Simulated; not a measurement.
# FeSiSe3: from a guess to a relaxed structure, part 2 of 3

Where does this trial cell of FeSiSe3 go when cell and atoms are let free?

DFT PBE, scalar-relativistic, plane waves, PAW. The steps go on from the part before.

### 4 Full relaxation

The end of the coarse run is made exact in the group found at a tolerance of 0.06 Å and reduced to its primitive cell.

input.yaml reads:

```yaml
crystal:
  lattice:
    - [4.8121071094, 0.0, 0.0]
    - [0.0, 4.8121071094, 0.0]
    - [0.0, 0.0, 4.8121071094]
  atoms:
    - { symbol: Fe, position: [0.5, 0.5, 0.5], spin: 3.88 }
    - { symbol: Si, position: [0.0, 0.0, 0.0] }
    - { symbol: Se, position: [0.5, 0.0, 0.0] }
    - { symbol: Se, position: [0.0, 0.5, 0.0] }
    - { symbol: Se, position: [0.0, 0.0, 0.5] }
basis:
  ecutwfc: 420
kpoints:
  mp_grid: { grid: [8, 8, 8] }
hamiltonian:
  xc: pbe
scf:
  occupations: { method: gaussian, width: 0.1 }
output:
  forces: true
  stress: true
  eigenvalues: true
  populations: true
  write_density: true
  write_potential: true
  elf: true
  volumetric_format: npy
magnetization:
  spin_polarized: true
relax:
  adjacent_minimum: "off"
  f_tol: 0.01
  max_steps: 80
  cell: { stress_tol: 0.05 }
```

Launch:

```console
> dft run input.yaml --threads 1 --pin off --max-ram 2048MiB --backend cpu --events-out ev --progress --plain --runs-dir out
```

Log:

```text
Warning: RAYON_NUM_THREADS=1 ignored (pool sized by the plan → 1); use --threads N
Engine: dft, aarch64-unknown-linux-gnu
Pseudopotentials: kind: paw
Pseudopotential: Fe, paw, valence charge 16, recommended cutoff 420 eV (normal), Fe.paw
Pseudopotential: Si, paw, valence charge 4, recommended cutoff 420 eV (normal), Si.paw
Pseudopotential: Se, paw, valence charge 16, recommended cutoff 420 eV (normal), Se.paw
Functional definition: PBE
  parameter kappa = 0.804
  parameter beta = 0.06672455060314922
  exchange = pbe_x(kappa = kappa, mu = beta*pi^2/3)
  correlation = pbe_c(beta = beta)
Crystal: 5 atoms, lattice volume = 111.431 Å³
Basis set: ecut = 420 eV, 2109 PW (Γ), exchange–correlation on 72×72×72 points (8 copies of the dense FFT grid, shifted against one another)
Bands: 44, of which v1, the nominal top of the filled ones, is band 34 counted from 1 (33 counted from 0)
Symmetry: 48 space group operations
Space group: Pm-3m (ITA 221), of the structure as read, at distance tolerance 4.8e-5 Å
Magnetic group: BNS 221.92 (UNI 1594), of the structure as read, at distance tolerance 4.8e-5 Å
k-points: 35 of 512
Non-local potential: Fe, projectors of the file, l = 0: 3, l = 1: 2, l = 2: 3, l = 3: 1
Non-local potential: Si, projectors of the file, l = 0: 2, l = 1: 2, l = 2: 2
Non-local potential: Se, projectors of the file, l = 0: 2, l = 1: 2, l = 2: 3, l = 3: 1
PAW form: soft (Blöchl's): semilocal exchange-correlation on the pseudo side does not see the compensation charge
PAW one-centre angular grid: Fe, 590 points (default); XC on 64 Gauss nodes
PAW one-centre angular grid: Si, 110 points (default); XC on 64 Gauss nodes
PAW one-centre angular grid: Se, 590 points (default); XC on 64 Gauss nodes
Initial density: superposition of atomic densities (chi_scale 0.1, normalization cell, long waves kept (reshape's long-wave potential 0.01 eV rms))
Starting moments: Σ|m| = 3.88 μB on 1 of 5 sites
Initial wavefunctions: pseudopotential atomic-orbital guess
Functional: x = pbe(κ = 0.804, μ = 0.2195149727645171), c = pbe(β = 0.06672455060314922)
SCF iter   1: F=—  HF=-21520.022242 eV  |F-HF|=—  |Δ(HF+E_count)|=         —  Δρ=3.52e-2 (↑2.64e-2 ↓3.52e-2)  dr2=3.85e0  dr2_m=4.57e-2  M=3.728 μB ∫|m|=3.735 μB  β_m=0.30  ethr=3.10e-3  ⟨swp⟩=6.4  Hψ=11782  notcnv=0  defer=30
Mixer restart at iter 1: flushing history
preconditioner: auto → Kerker (q_TF=auto, 2.513 Å⁻¹)  [metal: Δε(μ)=0.002 eV  Ē_g=8.753 eV  σ=0.100 eV  W_gap=0.01  n_scr=26 (ndim 8)  ℏωp=19.3 eV  f_vac=0.000  D(μ)=11.43/eV (n_scr^D=146)]
spin=Collinear: Kerker preconditioning applied to the charge; magnetization (m = ρ↑ − ρ↓) channel mixes plain (no charge-response kernel on spin).
SCF iter   2: F=—  HF=-21520.174396 eV  |F-HF|=—  |Δ(HF+E_count)|=   1.52e-1  Δρ=1.35e-2 (↑1.12e-2 ↓1.35e-2)  dr2=4.77e-1  dr2_m=1.39e-2  M=3.941 μB ∫|m|=3.952 μB  β_m=0.35  ethr=3.10e-3  ⟨swp⟩=2.5  Hψ=6330  notcnv=0  defer=179
SCF iter   3: F=—  HF=-21520.213499 eV  |F-HF|=—  |Δ(HF+E_count)|=   3.91e-2  Δρ=1.02e-2 (↑7.08e-3 ↓1.02e-2)  dr2=1.46e-1  dr2_m=1.52e-2  M=3.995 μB ∫|m|=4.009 μB  β_m=0.68  ethr=7.01e-4  ⟨swp⟩=2.0  Hψ=4410  notcnv=0  defer=198
SCF iter   4: F=—  HF=-21520.269542 eV  |F-HF|=—  |Δ(HF+E_count)|=         —  Δρ=3.24e-3 (↑2.50e-3 ↓3.24e-3)  dr2=2.22e-2  dr2_m=2.16e-3  M=4.017 μB ∫|m|=4.036 μB  β_m=0.68  ethr=2.14e-4  ⟨swp⟩=2.0  Hψ=5974  notcnv=0  defer=198
Mixer restart at iter 4: flushing history
SCF iter   5: F=—  HF=-21520.275082 eV  |F-HF|=—  |Δ(HF+E_count)|=   5.54e-3  Δρ=3.24e-3 (↑6.47e-4 ↓3.24e-3)  dr2=6.41e-3  dr2_m=2.32e-3  M=3.973 μB ∫|m|=3.991 μB  β_m=0.70  ethr=3.26e-5  ⟨swp⟩=2.1  Hψ=6073  notcnv=0  defer=188
SCF iter   6: F=—  HF=-21520.278651 eV  |F-HF|=—  |Δ(HF+E_count)|=   3.57e-3  Δρ=1.37e-3 (↑1.37e-3 ↓1.22e-3)  dr2=2.41e-3  dr2_m=6.33e-4  M=3.971 μB ∫|m|=3.988 μB  β_m=0.73  ethr=9.42e-6  ⟨swp⟩=2.0  Hψ=5712  notcnv=0  defer=192
SCF iter   7: F=—  HF=-21520.280209 eV  |F-HF|=—  |Δ(HF+E_count)|=   1.56e-3  Δρ=1.85e-3 (↑3.60e-4 ↓1.85e-3)  dr2=4.90e-3  dr2_m=8.05e-4  M=3.925 μB ∫|m|=3.941 μB  β_m=0.86  ethr=3.54e-6  ⟨swp⟩=2.0  Hψ=5607  notcnv=0  defer=198
SCF iter   8: F=—  HF=-21520.280600 eV  |F-HF|=—  |Δ(HF+E_count)|=   3.91e-4  Δρ=7.20e-4 (↑3.74e-4 ↓7.20e-4)  dr2=4.71e-4  dr2_m=2.83e-4  M=3.932 μB ∫|m|=3.948 μB  β_m=0.71  ethr=3.54e-6  ⟨swp⟩=2.0  Hψ=3913  notcnv=0  defer=200
SCF iter   9: F=—  HF=-21520.280521 eV  |F-HF|=—  |Δ(HF+E_count)|=   7.91e-5  Δρ=4.34e-4 (↑1.87e-4 ↓4.34e-4)  dr2=2.04e-4  dr2_m=8.98e-5  M=3.930 μB ∫|m|=3.946 μB  β_m=0.85  ethr=6.93e-7  ⟨swp⟩=1.0  Hψ=3368  notcnv=0  defer=201
SCF iter  10: F=—  HF=-21520.280507 eV  |F-HF|=—  |Δ(HF+E_count)|=   1.40e-5  Δρ=1.18e-4 (↑5.79e-5 ↓1.18e-4)  dr2=1.67e-5  dr2_m=7.02e-6  M=3.928 μB ∫|m|=3.944 μB  β_m=0.93  ethr=3.00e-7  ⟨swp⟩=2.0  Hψ=3352  notcnv=0  defer=202
SCF iter  11: F=—  HF=-21520.280508 eV  |F-HF|=—  |Δ(HF+E_count)|=   1.59e-6  Δρ=2.65e-5 (↑8.10e-6 ↓2.65e-5)  dr2=9.44e-7  dr2_m=2.62e-7  M=3.928 μB ∫|m|=3.944 μB  β_m=0.93  ethr=2.46e-8  ⟨swp⟩=2.0  Hψ=3534  notcnv=0  defer=202
SCF iter  12: F=—  HF=-21520.280508 eV  |F-HF|=—  |Δ(HF+E_count)|=   1.51e-8  Δρ=5.06e-6 (↑1.68e-6 ↓5.06e-6)  dr2=6.02e-8  dr2_m=4.96e-9  M=3.928 μB ∫|m|=3.944 μB  β_m=0.82  ethr=1.39e-9  ⟨swp⟩=2.0  Hψ=5015  notcnv=0  defer=202
SCF iter  13: F=-21520.280508 eV  HF=-21520.280508 eV  |F-HF|=2.12e-9  |Δ(HF+E_count)|=   7.47e-9  Δρ=1.60e-6 (↑1.60e-6 ↓1.23e-6)  dr2=7.68e-9  dr2_m=1.77e-10  M=3.928 μB ∫|m|=3.944 μB  ethr=8.85e-11  ⟨swp⟩=11.3  Hψ=20757  notcnv=0
SCF 1 converged in 13 iterations: F = -21520.280508 eV  dr2 = 7.68e-9
relax step   1: F+E_penalty+E_count = -21520.28050822 eV  Δ(F+E_penalty+E_count) = +0.000e0 eV  max|allowed force component| = 1.016e-28 eV/Å  Δτ_max = 0.0000 Å  P = -0.060 GPa  Ω = 111.431 Å³  (13 SCF iters, dr2 threshold 1.00e-7 eV, accepted)
[... 15 lines left out ...]
relax step   2: F+E_penalty+E_count = -21520.28054119 eV  Δ(F+E_penalty+E_count) = -3.297e-5 eV  max|allowed force component| = 1.047e-29 eV/Å  Δτ_max = 0.0000 Å  P = -0.015 GPa  Ω = 111.342 Å³  energy of the carried Pulay correction = +1.226e-5 eV  (7 SCF iters, dr2 threshold 9.01e-9 eV, accepted)
[... 15 lines left out ...]
relax step   3: F+E_penalty+E_count = -21520.28053175 eV  Δ(F+E_penalty+E_count) = +9.442e-6 eV  max|allowed force component| = 8.559e-30 eV/Å  Δτ_max = 0.0000 Å  P = -0.015 GPa  Ω = 111.342 Å³  stress off target by 1.46e-2 GPa  SCF on the basis re-selected at this cell (its energy is not comparable with the rows above)  (8 SCF iters)
basis re-selected at this cell: Δ(F+E_penalty+E_count) = +9.442e-6 eV, ΔP = -0.000 GPa vs the last step (what re-selecting the basis moved, of the pressure what is left beyond the Pulay correction that the steps carried, after the strain that the cell walked since its last selection, with what the two solves' SCF thresholds leave and, on support functions, any second-order correction that the steps lacked; it is no measure of the basis error at this ecutwfc). This SCF's stress stands 1.46e-2 GPa from its target on what of the cell is left free (relax.cell.stress_tol is 5.00e-2 GPa) and its largest allowed force component is 8.56e-30 eV/Å (relax.f_tol is 1.00e-2 eV/Å): within both
SCF converged after 8 iterations
Magnetization: 3.9276 μB (35.9638 up, 32.0362 down)
Absolute magnetization: 3.9313 μB (∫|ρ↑−ρ↓|, with the PAW one-centre terms)
Spin contamination: 0.1142 ħ² per cell (⟨S²⟩ above its minimum at these occupations)
Per-site moments (μB) at R_I (Å): [(3.5602111282989584, 1.4032295547046443), (0.008703820061354606, 0.9922331336930333), (0.06271273513042382, 0.9922331336930333), (0.06271273513042387, 0.9922331336930333), (0.06271273513042365, 0.9922331336930333)]
Free energy (F): -21520.280532 eV
Harris-Foulkes:  -21520.280532 eV  (|F-HF|=7.28e-12)
Internal energy: -21520.246180 eV  (E = F + TS)
E sigma→0 (E₀):  -21520.263356 eV
Entropy (-TS):   -0.034352 eV (-6.870 meV/atom)
Fermi energy:    8.333023 eV
--- Per-component energies (eV) ---
  E_band       = -1503.968481
  E_kinetic    = 735.642258
  E_local      = -10080.988000  (includes V_loc(G=0)·N_el)
  E_nonlocal   = -1526.475291
  E_hartree    = 4755.559361
  E_xc         = -479.529455
  E_vxc        = -484.753727  (∫ρ·V_xc dr)
  E_paw        = -7621.435802  (= ΣΔE_a)
  E_vpaw       = 341.488462  (= ΣTr[D̂ρ^β])
  E_aug_tail   = -0.000807  (compensation charges beyond the density's cutoff)
  E_ewald      = -7303.018442
  E_smearing   = -0.034352  (= −TS)
  E_closure    = 0.000000  (closes the sum)
  Σ components = -21520.280532   (vs F -21520.280532, Δ=0.00e0)
--- Forces (eV/Å), atoms counted from 1 ---
  atom   1  Fe     0.00000000     0.00000000    -0.00000000
  atom   2  Si     0.00000000    -0.00000000    -0.00000000
  atom   3  Se    -0.00000000    -0.00000000    -0.00000000
  atom   4  Se     0.00000000    -0.00000000    -0.00000000
  atom   5  Se     0.00000000     0.00000000     0.00000000
  max |Σ_I F_I| component: 9.80e-30 eV/Å
--- Stress (GPa, compression-positive) ---
       -0.014634      -0.000000       0.000000
       -0.000000      -0.014634      -0.000000
        0.000000      -0.000000      -0.014634
  P = ⅓ Tr σ = -0.0146 GPa (-0.146 kbar)
--- Band table (eV; the first three rows and the last of 70) ---
  k-point 0 ↑: bands = ["-80.9402", "-47.0146", "-47.0146", "-47.0146", "-39.2156", "-39.2128", "-39.2128", "-39.1844", "-39.1844", "-39.1844", "-39.1801", "-39.1801", "-39.1801", "-39.1152", "-39.1152", "-39.1148", "-39.1148", "-39.1148", "-39.1132", "-6.6813", "-3.6801", "-3.6801", "2.1462", "2.1462", "2.1462", "4.2029", "5.1334", "5.1334", "5.1334", "5.6573", "5.6573", "7.4039", "7.4039", "7.4039", "7.4764", "7.4764", "7.4764", "8.3421", "13.0673", "13.0673", "13.0673", "14.3708", "14.3708", "15.6360"]
[... 3 lines left out ...]
--- Relaxed structure (2 steps of the walk, 2 accepted, 1 SCFs on fresh bases) ---
  F+E_penalty+E_count = -21520.28053175 eV   max|allowed force component| = 8.559e-30 eV/Å   (the final SCF, on the basis selected at the relaxed cell)
  cell:  # Å, volume = 111.3421 Å³
    - [4.810827314875313, 0.0, -2.407412430484045e-35]
    - [1.6049416203226965e-35, 4.810827314875313, 0.0]
    - [-1.6049416203226965e-35, 0.0, 4.810827314875313]
  atoms:
    - { symbol: Fe, position: [0.5, 0.5, 0.5] }
    - { symbol: Si, position: [1.2767623414483558e-37, -6.839798257759048e-39, -1.3679596515518095e-38] }
    - { symbol: Se, position: [0.5, -5.2112748630545125e-39, -1.0422549726109025e-38] }
    - { symbol: Se, position: [2.1887354424828952e-37, 0.5, -6.51409357881815e-40] }
    - { symbol: Se, position: [2.3190173140592564e-37, 1.433100587339991e-38, 0.5] }
--- Löwdin populations: 5 sites ---
  site symbol       q [e]    m [muB]
     0     Fe     15.1632     3.5903
     1     Si      3.5749     0.0130
     2     Se     16.2888     0.1061
     3     Se     16.2888     0.1061
     4     Se     16.2888     0.1061
  spilling = 0.005819 (of n_electrons = 68.000000)
```

It took 90 s on 1 thread of Arm Neoverse V1, shared host; peak memory 0.58 GiB.

The steps of the relaxation:

| step | E - E(step 1) (eV/cell) | largest force component (eV/Å) | pressure (GPa) | volume (Å³) |
| --- | --- | --- | --- | --- |
| 1 | 0.0000 | 0.0000 | -0.06 | 111.43 |
| 2 | 0.0000 | 0.0000 | -0.01 | 111.34 |
| 3 | 0.0000 | 0.0000 | -0.01 | 111.34 |

Step 1 is the start. Step 3 repeats the geometry before it on a plane-wave basis chosen anew for that cell, so its energy need not be comparable with the rows above.

|  | before | after | change |
| --- | --- | --- | --- |
| a (Å) | 4.812 | 4.811 | 0.0 % |
| b (Å) | 4.812 | 4.811 | 0.0 % |
| c (Å) | 4.812 | 4.811 | 0.0 % |
| volume (Å³/atom) | 22.29 | 22.27 | -0.1 % |
| shortest distance (Å) | 2.406 | 2.405 | 0.0 % |
| space group (0.01 Å) | Pm-3m | Pm-3m | same |

Forces and stress were held to the start's 48 operations: a distortion of lower symmetry was not tested.

Site by site:

| atom | moment in the atom's sphere (μB) | Löwdin electrons |
| --- | --- | --- |
| Fe1 | 3.56 | 15.16 |
| Si2 | 0.01 | 3.57 |
| Se3 | 0.06 | 16.29 |
| Se4 | 0.06 | 16.29 |
| Se5 | 0.06 | 16.29 |

The Löwdin counts miss 0.40 of the 68 electrons, which the atomic orbitals do not span, so they are no charges.

Density in a lattice plane of the grid's cell (edges 4.81 and 4.81 Å, at 0.000 of the third edge), which holds Si and Se.

Values in e/Å³, 12 rows by 12 columns:
```
 0.22  0.31  0.39  0.43  0.82  4.19 10.92  4.19  0.82  0.43  0.39  0.31
 0.46  0.39  0.27  0.24  0.38  0.72  1.02  0.72  0.38  0.24  0.27  0.39
 0.55  0.43  0.24  0.14  0.16  0.24  0.29  0.24  0.16  0.14  0.24  0.43
 1.25  0.82  0.38  0.16  0.09  0.08  0.09  0.08  0.09  0.16  0.38  0.82
12.84  4.19  0.72  0.24  0.08  0.05  0.04  0.05  0.08  0.24  0.72  4.19
41.59 10.92  1.02  0.29  0.09  0.04  0.03  0.04  0.09  0.29  1.02 10.92
12.84  4.19  0.72  0.24  0.08  0.05  0.04  0.05  0.08  0.24  0.72  4.19
 1.25  0.82  0.38  0.16  0.09  0.08  0.09  0.08  0.09  0.16  0.38  0.82
 0.55  0.43  0.24  0.14  0.16  0.24  0.29  0.24  0.16  0.14  0.24  0.43
 0.46  0.39  0.27  0.24  0.38  0.72  1.02  0.72  0.38  0.24  0.27  0.39
 0.22  0.31  0.39  0.43  0.82  4.19 10.92  4.19  0.82  0.43  0.39  0.31
 0.07  0.22  0.46  0.55  1.25 12.84 41.59 12.84  1.25  0.55  0.46  0.22
```
Columns run along the first of these edges and rows up along the second, over one cell in 12 and 12 even steps from the bottom left corner. Atoms in the plane (fractional): Si at (0.00, 1.00), Se at (0.50, 1.00), Se at (0.00, 0.50).

ELF in the same plane.

Ten even steps from '0' (0.03) to '9' (0.80):
```
544689899863236899898644
555677788987778988777655
887654568999999986545678
998642236899999863224689
998642113578887531124689
998764211245654211246789
999986421112221112468999
678998741000000014789987
236999863100000136899963
125899863100000136899852
236999863100000136899963
678998741000000014789987
999986421112221112468999
998764211245654211246789
998642113578887531124689
998642236899999863224689
887654568999999986545678
555677788987778988777655
544689899863236899898644
854699999842124899999645
```
Columns run along the first of these edges and rows up along the second, over one cell in 24 and 20 even steps from the bottom left corner. Atoms in the plane (fractional): Si at (0.00, 1.00), Se at (0.50, 1.00), Se at (0.00, 0.50).

Both are smooth fields of the valence electrons: close to the nuclei they are not physical.

Spin density (up less down) in a lattice plane of the grid's cell (edges 4.81 and 4.81 Å, at 0.000 of the third edge), which holds Si and Se.

Values in e/Å³, 12 rows by 12 columns:
```
 0.00  0.00  0.00  0.00  0.00  0.01  0.01  0.01  0.00  0.00  0.00  0.00
 0.00  0.00  0.00  0.00  0.01  0.02  0.02  0.02  0.01  0.00  0.00  0.00
 0.00  0.00  0.00  0.00  0.00  0.01  0.01  0.01  0.00  0.00  0.00  0.00
 0.00  0.00  0.01  0.00  0.00  0.00  0.00  0.00  0.00  0.00  0.01  0.00
 0.00  0.01  0.02  0.01  0.00  0.00  0.00  0.00  0.00  0.01  0.02  0.01
-0.03  0.01  0.02  0.01  0.00  0.00  0.00  0.00  0.00  0.01  0.02  0.01
 0.00  0.01  0.02  0.01  0.00  0.00  0.00  0.00  0.00  0.01  0.02  0.01
 0.00  0.00  0.01  0.00  0.00  0.00  0.00  0.00  0.00  0.00  0.01  0.00
 0.00  0.00  0.00  0.00  0.00  0.01  0.01  0.01  0.00  0.00  0.00  0.00
 0.00  0.00  0.00  0.00  0.01  0.02  0.02  0.02  0.01  0.00  0.00  0.00
 0.00  0.00  0.00  0.00  0.00  0.01  0.01  0.01  0.00  0.00  0.00  0.00
 0.00  0.00  0.00  0.00  0.00  0.00 -0.03  0.00  0.00  0.00  0.00  0.00
```
Columns run along the first of these edges and rows up along the second, over one cell in 12 and 12 even steps from the bottom left corner. Atoms in the plane (fractional): Si at (0.00, 1.00), Se at (0.50, 1.00), Se at (0.00, 0.50).

Outside the cores ELF peaks at 0.82 in the shell around Se, 0.8 Å from Se; 0.78 on the Si–Se line, 1.0 Å from Si.

(Continued in part 3 of 3.)
